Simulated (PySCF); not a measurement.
# Ways to converge the SCF of SnS⁻

The same problem is solved with other solver options, one edit a run.

Method: method and basis as typed in the scripts; program: PySCF 2.14.0.

3 further runs of the same task are left out: 3 that didn't finish.

## (1) Starting geometry

SnS⁻: 2 atoms, charge -1, spin multiplicity 2.

Bond lengths: Sn1–S2 2.800 Å.

## (2) The base run

Contents of input.py:

```python
from pyscf import gto, scf
from pyscf.geomopt.geometric_solver import optimize

mol = gto.M(
    atom='Sn 0 0 0; S 0 0 2.8',
    basis='def2-svpd',
    ecp={'Sn': 'def2-svpd'},
    charge=-1,
    spin=1,
    verbose=3,
)
mf = scf.UHF(mol)
mf = mf.newton()
mf.kernel()
mol_eq = optimize(mf, maxsteps=30)
print('optimised geometry (angstrom)')
print(mol_eq.tostring('raw'))
print('orbital energies (hartree):', [e[max(0, n-3):n+3].round(4) for e, n in zip(mf.mo_energy, mol.nelec)])
```

On the command line:

```console
$ python input.py
```

The log of this run is left out.

Base result: at the starting geometry E(SCF) = -610.804491 Eh, ⟨S²⟩ = 1.672, optimised bond 2.333 Å in 7 steps; the optimisation lowers the energy by 0.469 eV.

⟨S²⟩ = 1.67 against 0.75 for a pure state: the determinant is spin-contaminated.

## (3) Initial guess sap

Edit 1 changes initial guess: minao → sap.

input.py, as its differences from that of step 2:

```diff
@@ -12,2 +12,3 @@
 mf = scf.UHF(mol)
+mf.init_guess = 'sap'
 mf = mf.newton()
```

On the command line:

```console
$ python input.py
```

Standard output:

```text
Found SAP basis sapgrasplarge

WARN: SAP basis coefficients must be equal or closeto total electronic charge: -66.0 !≃ 39
Check fails with value 27.0

converged SCF energy = -610.804490980999  <S^2> = 1.6716158  2S+1 = 2.7724471
input.py

Current date and time:

#|     Arguments passed to driver run_optimizer():      |#
logIni                    <dir>
maxiter                   30
----------------------------------------------------------
Custom engine selected.
Bonds will be generated from interatomic distances less than 1.20 times sum of covalent radii
6 internal coordinates being used (instead of 6 Cartesians)
Internal coordinate system (atoms numbered from 1):
Distance 1-2
Translation-X 1-2
Translation-Y 1-2
Translation-Z 1-2
Rotation-A 1-2
Rotation-B 1-2
Rotation-C 1-2
> ===== Optimization Info: ====
> Job type: Energy minimization
> Maximum number of optimization cycles: 30
> Initial / maximum trust radius (Angstrom): 0.100 / 0.300
> Convergence Criteria:
> Will converge when all 5 criteria are reached:
>  |Delta-E| < 1.00e-06
>  RMS-Grad  < 3.00e-04
>  Max-Grad  < 4.50e-04
>  RMS-Disp  < 1.20e-03
>  Max-Disp  < 1.80e-03
> === End Optimization Info ===

Geometry optimization cycle 1
Cartesian coordinates (Angstrom)
 Atom        New coordinates             dX        dY        dZ
  Sn   0.000000   0.000000   0.000000    0.000000  0.000000  0.000000
   S   0.000000   0.000000   2.800000    0.000000  0.000000 -0.000000

WARN: Mole.unit (angstrom) is changed to Bohr

converged SCF energy = -610.804490981065  <S^2> = 1.6716159  2S+1 = 2.7724472
--------------- SecondOrderUHF_Scanner gradients ---------------
         x                y                z
0 Sn    -0.0000000570     0.0000000269    -0.0195321967
1 S     0.0000000570    -0.0000000269     0.0195321967
----------------------------------------------
cycle 1: E = -610.804490981  dE = -610.804  norm(grad) = 0.0276227
Step    0 : Gradient = 1.953e-02/1.953e-02 (rms/max) Energy = -610.8044909811
Hessian Eigenvalues: 5.00000e-02 5.00000e-02 5.00000e-02 ... 5.00000e-02 5.00000e-02 5.17814e-02

Geometry optimization cycle 2
Cartesian coordinates (Angstrom)
 Atom        New coordinates             dX        dY        dZ
  Sn   0.000001  -0.000001   0.099804    0.000001 -0.000001  0.099804
   S  -0.000001   0.000001   2.700196   -0.000001  0.000001 -0.099804
converged SCF energy = -610.811321025988  <S^2> = 1.5048109  2S+1 = 2.6493855
--------------- SecondOrderUHF_Scanner gradients ---------------
         x                y                z
0 Sn     0.0000000149    -0.0000000094    -0.0166937640
1 S    -0.0000000149     0.0000000094     0.0166937640
----------------------------------------------
cycle 2: E = -610.811321026  dE = -0.00683004  norm(grad) = 0.0236085
Step    1 : Displace = 9.980e-02/9.980e-02 (rms/max) Trust = 1.000e-01 (=) Grad = 1.669e-02/1.669e-02 (rms/max) E (change) = -610.8113210260 (-6.830e-03) Quality = 1.854
Hessian Eigenvalues: 7.52491e-03 5.00000e-02 5.00000e-02 ... 5.00000e-02 5.00000e-02 5.00000e-02

Geometry optimization cycle 3
Cartesian coordinates (Angstrom)
 Atom        New coordinates             dX        dY        dZ
  Sn   0.000001  -0.000001   0.241225    0.000000  0.000000  0.141421
   S  -0.000001   0.000001   2.558775   -0.000000 -0.000000 -0.141421
converged SCF energy = -610.821655665262  <S^2> = 0.76981073  2S+1 = 2.0197136
--------------- SecondOrderUHF_Scanner gradients ---------------
         x                y                z
0 Sn    -0.0000000058     0.0000000024     0.0050050200
1 S     0.0000000058    -0.0000000024    -0.0050050200
----------------------------------------------
cycle 3: E = -610.821655665  dE = -0.0103346  norm(grad) = 0.00707817
Step    2 : Displace = 1.414e-01/1.414e-01 (rms/max) Trust = 1.414e-01 (+) Grad = 5.005e-03/5.005e-03 (rms/max) E (change) = -610.8216556653 (-1.033e-02) Quality = 1.317
Hessian Eigenvalues: 4.05968e-02 5.00000e-02 5.00000e-02 ... 5.00000e-02 5.00000e-02 5.00000e-02

Geometry optimization cycle 4
Cartesian coordinates (Angstrom)
 Atom        New coordinates             dX        dY        dZ
  Sn   0.000001  -0.000001   0.208605    0.000000 -0.000000 -0.032620
   S  -0.000001   0.000001   2.591395   -0.000000  0.000000  0.032620
converged SCF energy = -610.821026036295  <S^2> = 0.77211869  2S+1 = 2.0219977
--------------- SecondOrderUHF_Scanner gradients ---------------
         x                y                z
0 Sn     0.0000000164    -0.0000000069    -0.0143760159
1 S    -0.0000000164     0.0000000069     0.0143760159
----------------------------------------------
cycle 4: E = -610.821026036  dE = 0.000629629  norm(grad) = 0.0203308
Step    3 : Displace = 3.262e-02/3.262e-02 (rms/max) Trust = 2.000e-01 (+) Grad = 1.438e-02/1.438e-02 (rms/max) E (change) = -610.8210260363 (+6.296e-04) Quality = -2.041
Rejecting step - quality is lower than -1.0
Hessian Eigenvalues: 4.05968e-02 5.00000e-02 5.00000e-02 ... 5.00000e-02 5.00000e-02 5.00000e-02

Geometry optimization cycle 5
Cartesian coordinates (Angstrom)
 Atom        New coordinates             dX        dY        dZ
  Sn   0.000001  -0.000001   0.224915    0.000000  0.000000  0.016310
   S  -0.000001   0.000001   2.575085   -0.000000 -0.000000 -0.016310
converged SCF energy = -610.82163918215  <S^2> = 0.77076989  2S+1 = 2.0206632
--------------- SecondOrderUHF_Scanner gradients ---------------
         x                y                z
0 Sn     0.0000000062    -0.0000000026    -0.0053179061
1 S    -0.0000000062     0.0000000026     0.0053179061
----------------------------------------------
cycle 5: E = -610.821639182  dE = -0.000613146  norm(grad) = 0.00752065
Step    4 : Displace = 1.631e-02/1.631e-02 (rms/max) Trust = 1.631e-02 (x) Grad = 5.318e-03/5.318e-03 (rms/max) E (change) = -610.8216391822 (+1.648e-05) Quality = -0.071
Hessian Eigenvalues: 5.00000e-02 5.00000e-02 5.00000e-02 ... 5.00000e-02 5.00000e-02 1.67463e-01

Geometry optimization cycle 6
Cartesian coordinates (Angstrom)
 Atom        New coordinates             dX        dY        dZ
  Sn   0.000001  -0.000001   0.233318   -0.000000  0.000000  0.008402
   S  -0.000001   0.000001   2.566682    0.000000 -0.000000 -0.008402
converged SCF energy = -610.821727174377  <S^2> = 0.77023415  2S+1 = 2.0201328
--------------- SecondOrderUHF_Scanner gradients ---------------
         x                y                z
0 Sn     0.0000000002    -0.0000000001    -0.0001664696
1 S    -0.0000000002     0.0000000001     0.0001664696
----------------------------------------------
cycle 6: E = -610.821727174  dE = -8.79922e-05  norm(grad) = 0.000235424
Step    5 : Displace = 8.402e-03/8.402e-03 (rms/max) Trust = 8.155e-03 (-) Grad = 1.665e-04/1.665e-04 (rms/max) E (change) = -610.8217271744 (-8.799e-05) Quality = 1.042
Hessian Eigenvalues: 5.00000e-02 5.00000e-02 5.00000e-02 ... 5.00000e-02 5.00000e-02 1.62221e-01

Geometry optimization cycle 7
Cartesian coordinates (Angstrom)
 Atom        New coordinates             dX        dY        dZ
  Sn   0.000001  -0.000001   0.233589   -0.000000  0.000000  0.000272
   S  -0.000001   0.000001   2.566411    0.000000 -0.000000 -0.000272
converged SCF energy = -610.821727256567  <S^2> = 0.77022912  2S+1 = 2.0201278
--------------- SecondOrderUHF_Scanner gradients ---------------
         x                y                z
0 Sn    -0.0000000000     0.0000000000     0.0000066348
1 S     0.0000000000    -0.0000000000    -0.0000066348
----------------------------------------------
cycle 7: E = -610.821727257  dE = -8.21902e-08  norm(grad) = 9.38301e-06
Step    6 : Displace = 2.715e-04/2.715e-04 (rms/max) Trust = 1.153e-02 (+) Grad = 6.635e-06/6.635e-06 (rms/max) E (change) = -610.8217272566 (-8.219e-08) Quality = 0.962
Hessian Eigenvalues: 5.00000e-02 5.00000e-02 5.00000e-02 ... 5.00000e-02 5.00000e-02 1.62221e-01
Converged! =D

    #| If this code has benefited your research, please support us by citing: |#
    #| Wang, L.-P.; Song, C.C. (2016) "Geometry optimization made simple with |#
    #| translation and rotation coordinates", J. Chem, Phys. 144, 214108.     |#
    #|                                     |#
optimised geometry (angstrom)
Sn          0.00000136       -0.00000056        0.23358911
S          -0.00000136        0.00000056        2.56641089
orbital energies (hartree): [array([-0.1531, -0.0833, -0.0694,  0.1882,  0.1918,  0.219 ]), array([-0.2371, -0.1742, -0.1595,  0.2021,  0.2187,  0.2257])]
```

Wall time 14 s (1 thread, shared host).

Outcome: at the starting geometry E(SCF) = -610.804491 Eh (no change), ⟨S²⟩ = 1.672, optimised bond 2.333 Å in 7 steps; the optimisation lowers the energy by 0.469 eV.

The steps of the relaxation: (the energy doesn't fall at every step)

```tsv
step	energy from step 1 (hartree)
1	0.000000
2	-0.006830
3	-0.017165
4	-0.016535
5	-0.017148
6	-0.017236
7	-0.017236
```

The bond:

```tsv
bond	before (Å)	after (Å)	change (Å)
Sn1–S2	2.800	2.333	-0.467
```

## (4) Level shift 0.5 hartree

Edit 2 changes level shift: none → 0.5 hartree.

input.py, as its differences from that of step 2:

```diff
@@ -12,2 +12,3 @@
 mf = scf.UHF(mol)
+mf.level_shift = 0.5
 mf = mf.newton()
```

On the command line:

```console
$ python input.py
```

Standard output:

```text
converged SCF energy = -610.804490981038  <S^2> = 1.6716175  2S+1 = 2.7724484
input.py

Current date and time:

#|     Arguments passed to driver run_optimizer():      |#
logIni                    <dir>
maxiter                   30
----------------------------------------------------------
Custom engine selected.
Bonds will be generated from interatomic distances less than 1.20 times sum of covalent radii
6 internal coordinates being used (instead of 6 Cartesians)
Internal coordinate system (atoms numbered from 1):
Distance 1-2
Translation-X 1-2
Translation-Y 1-2
Translation-Z 1-2
Rotation-A 1-2
Rotation-B 1-2
Rotation-C 1-2
> ===== Optimization Info: ====
> Job type: Energy minimization
> Maximum number of optimization cycles: 30
> Initial / maximum trust radius (Angstrom): 0.100 / 0.300
> Convergence Criteria:
> Will converge when all 5 criteria are reached:
>  |Delta-E| < 1.00e-06
>  RMS-Grad  < 3.00e-04
>  Max-Grad  < 4.50e-04
>  RMS-Disp  < 1.20e-03
>  Max-Disp  < 1.80e-03
> === End Optimization Info ===

Geometry optimization cycle 1
Cartesian coordinates (Angstrom)
 Atom        New coordinates             dX        dY        dZ
  Sn   0.000000   0.000000   0.000000    0.000000  0.000000  0.000000
   S   0.000000   0.000000   2.800000    0.000000  0.000000 -0.000000

WARN: Mole.unit (angstrom) is changed to Bohr

converged SCF energy = -610.804490981074  <S^2> = 1.6716172  2S+1 = 2.7724481
--------------- SecondOrderUHF_Scanner gradients ---------------
         x                y                z
0 Sn    -0.0000000000     0.0000000000    -0.0195320653
1 S     0.0000000000    -0.0000000000     0.0195320653
----------------------------------------------
cycle 1: E = -610.804490981  dE = -610.804  norm(grad) = 0.0276225
Step    0 : Gradient = 1.953e-02/1.953e-02 (rms/max) Energy = -610.8044909811
Hessian Eigenvalues: 5.00000e-02 5.00000e-02 5.00000e-02 ... 5.00000e-02 5.00000e-02 5.17814e-02

Geometry optimization cycle 2
Cartesian coordinates (Angstrom)
 Atom        New coordinates             dX        dY        dZ
  Sn   0.000000  -0.000000   0.099803    0.000000 -0.000000  0.099803
   S  -0.000000   0.000000   2.700197   -0.000000  0.000000 -0.099803
converged SCF energy = -610.811320983608  <S^2> = 1.5048129  2S+1 = 2.649387
--------------- SecondOrderUHF_Scanner gradients ---------------
         x                y                z
0 Sn     0.0000000000    -0.0000000000    -0.0166937745
1 S    -0.0000000000     0.0000000000     0.0166937745
----------------------------------------------
cycle 2: E = -610.811320984  dE = -0.00683  norm(grad) = 0.0236086
Step    1 : Displace = 9.980e-02/9.980e-02 (rms/max) Trust = 1.000e-01 (=) Grad = 1.669e-02/1.669e-02 (rms/max) E (change) = -610.8113209836 (-6.830e-03) Quality = 1.854
Hessian Eigenvalues: 7.52459e-03 5.00000e-02 5.00000e-02 ... 5.00000e-02 5.00000e-02 5.00000e-02

Geometry optimization cycle 3
Cartesian coordinates (Angstrom)
 Atom        New coordinates             dX        dY        dZ
  Sn   0.000000  -0.000000   0.241225   -0.000000  0.000000  0.141421
   S  -0.000000   0.000000   2.558775    0.000000 -0.000000 -0.141421
converged SCF energy = -610.821655677968  <S^2> = 0.76981076  2S+1 = 2.0197136
--------------- SecondOrderUHF_Scanner gradients ---------------
         x                y                z
0 Sn    -0.0000000000     0.0000000000     0.0050045668
1 S     0.0000000000    -0.0000000000    -0.0050045668
----------------------------------------------
cycle 3: E = -610.821655678  dE = -0.0103347  norm(grad) = 0.00707753
Step    2 : Displace = 1.414e-01/1.414e-01 (rms/max) Trust = 1.414e-01 (+) Grad = 5.005e-03/5.005e-03 (rms/max) E (change) = -610.8216556780 (-1.033e-02) Quality = 1.317
Hessian Eigenvalues: 4.05959e-02 5.00000e-02 5.00000e-02 ... 5.00000e-02 5.00000e-02 5.00000e-02

Geometry optimization cycle 4
Cartesian coordinates (Angstrom)
 Atom        New coordinates             dX        dY        dZ
  Sn   0.000000  -0.000000   0.208607    0.000000 -0.000000 -0.032618
   S  -0.000000   0.000000   2.591393   -0.000000  0.000000  0.032618
converged SCF energy = -610.821026124109  <S^2> = 0.77211854  2S+1 = 2.0219976
--------------- SecondOrderUHF_Scanner gradients ---------------
         x                y                z
0 Sn    -0.0000000000    -0.0000000000    -0.0143751766
1 S     0.0000000000     0.0000000000     0.0143751766
----------------------------------------------
cycle 4: E = -610.821026124  dE = 0.000629554  norm(grad) = 0.0203296
Step    3 : Displace = 3.262e-02/3.262e-02 (rms/max) Trust = 2.000e-01 (+) Grad = 1.438e-02/1.438e-02 (rms/max) E (change) = -610.8210261241 (+6.296e-04) Quality = -2.041
Rejecting step - quality is lower than -1.0
Hessian Eigenvalues: 4.05959e-02 5.00000e-02 5.00000e-02 ... 5.00000e-02 5.00000e-02 5.00000e-02

Geometry optimization cycle 5
Cartesian coordinates (Angstrom)
 Atom        New coordinates             dX        dY        dZ
  Sn   0.000000  -0.000000   0.224916   -0.000000  0.000000  0.016309
   S  -0.000000   0.000000   2.575084    0.000000 -0.000000 -0.016309
converged SCF energy = -610.821639191642  <S^2> = 0.77076986  2S+1 = 2.0206631
--------------- SecondOrderUHF_Scanner gradients ---------------
         x                y                z
0 Sn    -0.0000000000     0.0000000000    -0.0053176261
1 S     0.0000000000    -0.0000000000     0.0053176261
----------------------------------------------
cycle 5: E = -610.821639192  dE = -0.000613068  norm(grad) = 0.00752026
Step    4 : Displace = 1.631e-02/1.631e-02 (rms/max) Trust = 1.631e-02 (x) Grad = 5.318e-03/5.318e-03 (rms/max) E (change) = -610.8216391916 (+1.649e-05) Quality = -0.071
Hessian Eigenvalues: 5.00000e-02 5.00000e-02 5.00000e-02 ... 5.00000e-02 5.00000e-02 1.67463e-01

Geometry optimization cycle 6
Cartesian coordinates (Angstrom)
 Atom        New coordinates             dX        dY        dZ
  Sn   0.000000  -0.000000   0.233318    0.000000 -0.000000  0.008402
   S  -0.000000   0.000000   2.566682   -0.000000  0.000000 -0.008402
converged SCF energy = -610.8217271744  <S^2> = 0.77023415  2S+1 = 2.0201328
--------------- SecondOrderUHF_Scanner gradients ---------------
         x                y                z
0 Sn     0.0000000000    -0.0000000000    -0.0001664460
1 S    -0.0000000000     0.0000000000     0.0001664460
----------------------------------------------
cycle 6: E = -610.821727174  dE = -8.79828e-05  norm(grad) = 0.00023539
Step    5 : Displace = 8.402e-03/8.402e-03 (rms/max) Trust = 8.154e-03 (-) Grad = 1.664e-04/1.664e-04 (rms/max) E (change) = -610.8217271744 (-8.798e-05) Quality = 1.042
Hessian Eigenvalues: 5.00000e-02 5.00000e-02 5.00000e-02 ... 5.00000e-02 5.00000e-02 1.62221e-01

Geometry optimization cycle 7
Cartesian coordinates (Angstrom)
 Atom        New coordinates             dX        dY        dZ
  Sn  -0.000000  -0.000000   0.233589   -0.000000  0.000000  0.000271
   S   0.000000   0.000000   2.566411    0.000000 -0.000000 -0.000271
converged SCF energy = -610.821727256567  <S^2> = 0.77022911  2S+1 = 2.0201278
--------------- SecondOrderUHF_Scanner gradients ---------------
         x                y                z
0 Sn     0.0000000000    -0.0000000000     0.0000066335
1 S    -0.0000000000     0.0000000000    -0.0000066335
----------------------------------------------
cycle 7: E = -610.821727257  dE = -8.21664e-08  norm(grad) = 9.38122e-06
Step    6 : Displace = 2.715e-04/2.715e-04 (rms/max) Trust = 1.153e-02 (+) Grad = 6.634e-06/6.634e-06 (rms/max) E (change) = -610.8217272566 (-8.217e-08) Quality = 0.962
Hessian Eigenvalues: 5.00000e-02 5.00000e-02 5.00000e-02 ... 5.00000e-02 5.00000e-02 1.62221e-01
Converged! =D

    #| If this code has benefited your research, please support us by citing: |#
    #| Wang, L.-P.; Song, C.C. (2016) "Geometry optimization made simple with |#
    #| translation and rotation coordinates", J. Chem, Phys. 144, 214108.     |#
    #|                                     |#
optimised geometry (angstrom)
Sn         -0.00000000       -0.00000000        0.23358910
S           0.00000000        0.00000000        2.56641090
orbital energies (hartree): [array([-0.1531, -0.0833, -0.0694,  0.1882,  0.1918,  0.219 ]), array([-0.2371, -0.1742, -0.1595,  0.2021,  0.2187,  0.2257])]
```

It took 12 s on 1 thread, shared host.

Result: at the starting geometry E(SCF) = -610.804491 Eh (no change), ⟨S²⟩ = 1.672, optimised bond 2.333 Å in 7 steps; the optimisation lowers the energy by 0.469 eV.

Step by step: (the energy doesn't fall at every step)

```tsv
step	energy from step 1 (hartree)
1	0.000000
2	-0.006830
3	-0.017165
4	-0.016535
5	-0.017148
6	-0.017236
7	-0.017236
```

The bond:

```tsv
bond	before (Å)	after (Å)	change (Å)
Sn1–S2	2.800	2.333	-0.467
```

[end of part 1 of 2]
